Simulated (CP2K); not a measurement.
# AM1 run of GeH3O3 (SMILES [OH][Ge]([OH])[OH]), part 2 of 2

CP2K 2026.2.

## Step 3: The distorted shape, same level

Contents of molecule.xyz:

```xyz
7

O     -1.383582     0.810442    -0.340882
Ge     0.325866     0.358929    -0.175211
O      0.592775    -0.000596     1.534754
O      0.587287    -1.175133    -1.032148
H     -1.671050     1.474678     0.240503
H      1.392551    -0.418680     1.711491
H      0.202002    -1.157911    -1.934380
```

Contents of job.py:

```python
import numpy as np
from ase.io import read
from ase.calculators.cp2k import CP2K

atoms = read("molecule.xyz")
atoms.set_cell([19.1, 18.6, 19.6])
atoms.center()
cp2k_input = """
&FORCE_EVAL
    METHOD QS
    &DFT
        MULTIPLICITY 2
        UKS T
        &QS
            METHOD AM1
            EPS_DEFAULT 1.0E-10
            &SE
                &COULOMB
                    CUTOFF [angstrom] 50
                    RC_RANGE [angstrom] 0
                &END COULOMB
                &EXCHANGE
                    CUTOFF [angstrom] 50
                    RC_RANGE [angstrom] 0
                &END EXCHANGE
            &END SE
        &END QS
        &POISSON
            PERIODIC NONE
            POISSON_SOLVER ANALYTIC
        &END POISSON
        &SCF
            SCF_GUESS ATOMIC
            EPS_SCF 1.0E-07
            MAX_SCF 150
            ADDED_MOS 4
            &DIAGONALIZATION
                ALGORITHM STANDARD
            &END DIAGONALIZATION
            &MIXING
                METHOD DIRECT_P_MIXING
                ALPHA 0.4
            &END MIXING
        &END SCF
        &PRINT
            &MOMENTS
                PERIODIC F
                REFERENCE COM
                MAX_MOMENT 1
            &END MOMENTS
            &MO ON
                ENERGIES T
                OCCUPATION_NUMBERS T
                NDIGITS 6
                &EACH
                    QS_SCF 0
                &END EACH
                ADD_LAST NUMERIC
            &END MO
            &HIRSHFELD OFF
            &END HIRSHFELD
        &END PRINT
    &END DFT
    &SUBSYS
    &END SUBSYS
&END FORCE_EVAL
"""
calc = CP2K(command="cp2k.psmp -s", label="gas", inp=cp2k_input, basis_set=None, basis_set_file=None, potential_file=None, pseudo_potential=None, xc=None, cutoff=None, max_scf=None, charge=None, uks=False,
            force_eval_method=None, print_level="LOW", poisson_solver=None, stress_tensor=False)
atoms.calc = calc
e = atoms.get_potential_energy()
f = atoms.get_forces()
print(f"energy = {e:.6f} eV")
print("forces (eV/angstrom):")
for s, v in zip(atoms.get_chemical_symbols(), f):
    print(f"{s:2s} {v[0]:10.5f} {v[1]:10.5f} {v[2]:10.5f}")
```

On the command line:

```console
$ OMP_NUM_THREADS=1 python job.py
```

Log:

```text
energy = -1087.062769 eV
forces (eV/angstrom):
O    -2.14592   -0.13184   -1.07397
Ge    1.73659    2.16161   -1.16936
O    -0.87330    0.26731    2.45502
O    -0.11032   -2.04505   -2.38694
H    -0.11742    0.51527    0.73897
H     1.12175   -0.76154    0.10675
H     0.38862   -0.00576    1.32954
```

gas.out:

```text
CP2K| version string:                                       CP2K version 2026.2
 CP2K| Input file name                                                   gas.inp

 GLOBAL| Basis set file name                                           BASIS_SET
 GLOBAL| Potential file name                                           POTENTIAL
 GLOBAL| Coordinate file name                                      __STD_INPUT__
 GLOBAL| Method name                                                        CP2K
 GLOBAL| Project name                                                        gas
 GLOBAL| Run type                                                   ENERGY_FORCE
 GLOBAL| FFT library                                                       FFTW3
 GLOBAL| Diagonalization library                                       ScaLAPACK
 GLOBAL| Global print level                                                  LOW
 GLOBAL| Total number of message passing processes                             1
 GLOBAL| Number of threads for this process                                    1
 GLOBAL| CPU model name                                                  UNKNOWN

 GENERATE|  Preliminary Number of Bonds generated:                             0
 GENERATE|  Achieved consistency in connectivity generation.

 *** WARNING in qs_kind_types.F:2264 :: Information provided in the input ***
 *** file regarding BASIS for KIND <O> will be ignored!                   ***

 *** WARNING in qs_kind_types.F:2264 :: Information provided in the input ***
 *** file regarding BASIS for KIND <Ge> will be ignored!                  ***

 *** WARNING in qs_kind_types.F:2264 :: Information provided in the input ***
 *** file regarding BASIS for KIND <H> will be ignored!                   ***

                                   2008 - 2015

 SEMIEMPIRICAL|                             Coulomb Integral cutoff/taper values
 SEMIEMPIRICAL| Cutoff [a.u.]                                             94.486
 SEMIEMPIRICAL| Taper  [a.u.]                                             94.486
 SEMIEMPIRICAL| Range  [a.u.]                                              0.000

 SEMIEMPIRICAL|                            Exchange Integral cutoff/taper values
 SEMIEMPIRICAL| Cutoff [a.u.]                                             94.486
 SEMIEMPIRICAL| Taper  [a.u.]                                             94.486
 SEMIEMPIRICAL| Range  [a.u.]                                              0.000

 TOTAL NUMBERS AND MAXIMUM NUMBERS

  Total number of            - Atomic kinds:                                   3
                             - Atoms:                                          7
                             - Shell sets:                                    11
                             - Shells:                                        11
                             - Primitive Cartesian functions:                 66
                             - Cartesian basis functions:                     19
                             - Spherical basis functions:                     19

  Maximum angular momentum of the orbital basis functions:                     1

 SCF PARAMETERS         Density guess:                                    ATOMIC
                        --------------------------------------------------------
                        max_scf:                                             150
                        max_scf_history:                                       0
                        max_diis:                                              4
                        --------------------------------------------------------
                        eps_scf:                                        1.00E-07
                        eps_scf_history:                                0.00E+00
                        eps_diis:                                       1.00E-01
                        eps_eigval:                                     1.00E-05
                        --------------------------------------------------------
                        level_shift [a.u.]:                             0.000000
                        added MOs                                         4    4
                        --------------------------------------------------------
                        Mixing method:                           DIRECT_P_MIXING
                        --------------------------------------------------------
                        No outer SCF

 Extrapolation method: initial_guess

 Spin 1

 Number of electrons:                                                         13
 Number of occupied orbitals:                                                 13
 Number of molecular orbitals:                                                17

 Spin 2

 Number of electrons:                                                         12
 Number of occupied orbitals:                                                 12
 Number of molecular orbitals:                                                16

 Number of orbital functions:                                                 19
 Number of independent orbital functions:                                     19

 SCF WAVEFUNCTION OPTIMIZATION

  Step     Update method      Time    Convergence         Total energy    Change
  ------------------------------------------------------------------------------
     1 P_Mix/Diag. 0.40E+00    0.0     0.41044156       -34.9101191446 -3.49E+01
     2 P_Mix/Diag. 0.40E+00    0.0     0.24368144       -36.6358948506 -1.73E+00
     3 P_Mix/Diag. 0.40E+00    0.0     0.15557969       -37.8439246057 -1.21E+00
     4 P_Mix/Diag. 0.40E+00    0.0     0.09884062       -38.6373840681 -7.93E-01
     5 DIIS/Diag.  0.87E-02    0.0     0.07530481       -39.1410874530 -5.04E-01
     6 DIIS/Diag.  0.59E-02    0.0     0.01580689       -39.9482434275 -8.07E-01
     7 DIIS/Diag.  0.22E-02    0.0     0.08481284       -39.9485757681 -3.32E-04
     8 DIIS/Diag.  0.34E-01    0.0     0.03309316       -39.9180500763  3.05E-02
     9 DIIS/Diag.  0.24E-01    0.0     0.06365756       -39.9344737656 -1.64E-02
    10 DIIS/Diag.  0.17E-03    0.0     0.00107492       -39.9488219021 -1.43E-02
    11 DIIS/Diag.  0.65E-04    0.0     0.00026271       -39.9488232249 -1.32E-06
    12 DIIS/Diag.  0.31E-04    0.0     0.00017821       -39.9488233752 -1.50E-07
    13 DIIS/Diag.  0.96E-05    0.0     0.00004224       -39.9488234174 -4.22E-08
    14 DIIS/Diag.  0.47E-05    0.0     0.00002552       -39.9488234231 -5.70E-09
    15 DIIS/Diag.  0.15E-05    0.0     0.00000763       -39.9488234241 -9.81E-10
    16 DIIS/Diag.  0.42E-06    0.0     0.00000190       -39.9488234241 -7.00E-11
    17 DIIS/Diag.  0.18E-06    0.0     0.00000034       -39.9488234241 -8.93E-12
    18 DIIS/Diag.  0.17E-06    0.0     0.00000027       -39.9488234241 -1.11E-12
    19 DIIS/Diag.  0.15E-06    0.0     0.00000114       -39.9488234241 -1.42E-14
    20 DIIS/Diag.  0.41E-07    0.0     0.00000049       -39.9488234241 -1.62E-12
    21 DIIS/Diag.  0.73E-07    0.0     0.00000010       -39.9488234241  4.41E-13
    22 DIIS/Diag.  0.58E-07    0.0     0.00000009       -39.9488234241 -2.13E-13

  *** SCF run converged in    22 steps ***

  Core-core repulsion energy [eV]:                           1453.40653854977950
  Core Hamiltonian energy [eV]:                             -1850.30950320686702
  Two-electron integral energy [eV]:                        -1380.31960830963681
  Electronic energy [eV]:                                   -2540.46930736168542

  Total energy [eV]:                                        -1087.06276881190570

  Atomic reference energy [eV]:                              1079.60364560144171
  Heat of formation [kcal/mol]:                              -172.01148120737076

 MO| ALPHA EIGENVALUES AND OCCUPATION NUMBERS
 MO|
 MO|  Index      Eigenvalue [a.u.]        Eigenvalue [eV]             Occupation
 MO|      1              -1.342339             -36.526891               1.000000
 MO|      2              -1.296756             -35.286527               1.000000
 MO|      3              -1.284755             -34.959964               1.000000
 MO|      4              -0.651962             -17.740782               1.000000
 MO|      5              -0.647861             -17.629194               1.000000
 MO|      6              -0.629654             -17.133749               1.000000
 MO|      7              -0.502682             -13.678677               1.000000
 MO|      8              -0.499300             -13.586650               1.000000
 MO|      9              -0.493441             -13.427203               1.000000
 MO|     10              -0.479137             -13.037978               1.000000
 MO|     11              -0.450574             -12.260732               1.000000
 MO|     12              -0.450028             -12.245881               1.000000
 MO|     13              -0.364052              -9.906348               1.000000
 MO|     14               0.043301               1.178287               0.000000
 MO|     15               0.046807               1.273674               0.000000
 MO|     16               0.048828               1.328667               0.000000
 MO|     17               0.206858               5.628896               0.000000
 MO| Sum:                                                              13.000000
 MO| E(Fermi):           -0.364052 a.u.         -9.906348 eV
 MO| Band gap:            0.407353 a.u.         11.084635 eV

 MO| BETA EIGENVALUES AND OCCUPATION NUMBERS
 MO|
 MO|  Index      Eigenvalue [a.u.]        Eigenvalue [eV]             Occupation
 MO|      1              -1.334884             -36.324048               1.000000
 MO|      2              -1.291676             -35.148294               1.000000
 MO|      3              -1.279344             -34.812727               1.000000
 MO|      4              -0.650019             -17.687906               1.000000
 MO|      5              -0.646128             -17.582039               1.000000
 MO|      6              -0.628655             -17.106572               1.000000
 MO|      7              -0.500111             -13.608700               1.000000
 MO|      8              -0.496697             -13.515800               1.000000
 MO|      9              -0.490811             -13.355645               1.000000
 MO|     10              -0.456574             -12.424010               1.000000
 MO|     11              -0.443595             -12.070837               1.000000
 MO|     12              -0.442917             -12.052387               1.000000
 MO|     13              -0.043667              -1.188238               0.000000
 MO|     14               0.049335               1.342463               0.000000
 MO|     15               0.069087               1.879950               0.000000
 MO|     16               0.072159               1.963541               0.000000
 MO| Sum:                                                              12.000000
 MO| E(Fermi):           -0.442917 a.u.        -12.052387 eV
 MO| Band gap:            0.399250 a.u.         10.864149 eV

 SE_DIPOLE| Dipole type                                             non-periodic
 SE_DIPOLE| Moment [a.u.]          -0.72594550      -0.92221079       0.44072605
 SE_DIPOLE| Moment [Debye]         -1.84516923      -2.34402581       1.12021378
 SE_DIPOLE| Derivative [a.u.]       0.00000000       0.00000000       0.00000000

 ENERGY| Total FORCE_EVAL ( QS ) energy [hartree]            -39.948823424134410

 -------------------------------------------------------------------------------
 -                                                                             -
 -                                T I M I N G                                  -
 -                                                                             -
 -------------------------------------------------------------------------------
 SUBROUTINE                       CALLS  ASD         SELF TIME        TOTAL TIME
                                MAXIMUM       AVERAGE  MAXIMUM  AVERAGE  MAXIMUM
 CP2K                                 1  1.0    0.033    0.033    0.083    0.083
 qs_forces                            1  2.0    0.000    0.000    0.041    0.041
 qs_energies                          1  3.0    0.000    0.000    0.040    0.040
 scf_env_do_scf                       1  4.0    0.000    0.000    0.038    0.038
 scf_env_do_scf_inner_loop           22  5.0    0.001    0.001    0.038    0.038
 qs_scf_new_mos                      22  6.0    0.000    0.000    0.028    0.028
 calculate_dm_sparse                 44  7.0    0.000    0.000    0.018    0.018
 cp_dbcsr_plus_fm_fm_t               44  8.0    0.000    0.000    0.018    0.018
 dbcsr_multiply_generic              44  9.0    0.001    0.001    0.013    0.013
 rebuild_ks_matrix                   23  6.9    0.000    0.000    0.008    0.008
 build_se_fock_matrix                23  7.9    0.000    0.000    0.008    0.008
 qs_ks_update_qs_env                 22  6.0    0.000    0.000    0.008    0.008
 make_m2s                            88 10.0    0.000    0.000    0.007    0.007
 build_fock_matrix_coulomb           23  8.9    0.001    0.001    0.006    0.006
 read_input                           1  2.0    0.003    0.003    0.006    0.006
 -------------------------------------------------------------------------------

 -------------------------------------------------------------------------------
```

It took 0.7 s on 1 thread of Arm Neoverse V2, shared host.

## Step 4: Outcome

This closing draws on all 2 parts.

At AM1:

| quantity | value |
| --- | --- |
| first shape: total energy | -39.95191 Eh |
| first shape: dipole moment | 3.21 D |
| first shape: HOMO energy (highest over α and β) | -9.93 eV |
| first shape: LUMO energy (lowest over α and β) | -1.22 eV |
| first shape: heat of formation | -173.9 kcal/mol |
| distorted shape: total energy | -39.94882 Eh |
| distorted shape: dipole moment | 3.19 D |
| distorted shape: HOMO energy (highest over α and β) | -9.91 eV |
| distorted shape: LUMO energy (lowest over α and β) | -1.19 eV |
| distorted shape: heat of formation | -172.0 kcal/mol |
| energy change with the atoms displaced | 0.084 eV |

**Reading.** With the atoms displaced the energy rises by 0.08 eV (8.1 kJ/mol). The first shape isn't relaxed at this level, so the change isn't measured from a minimum.
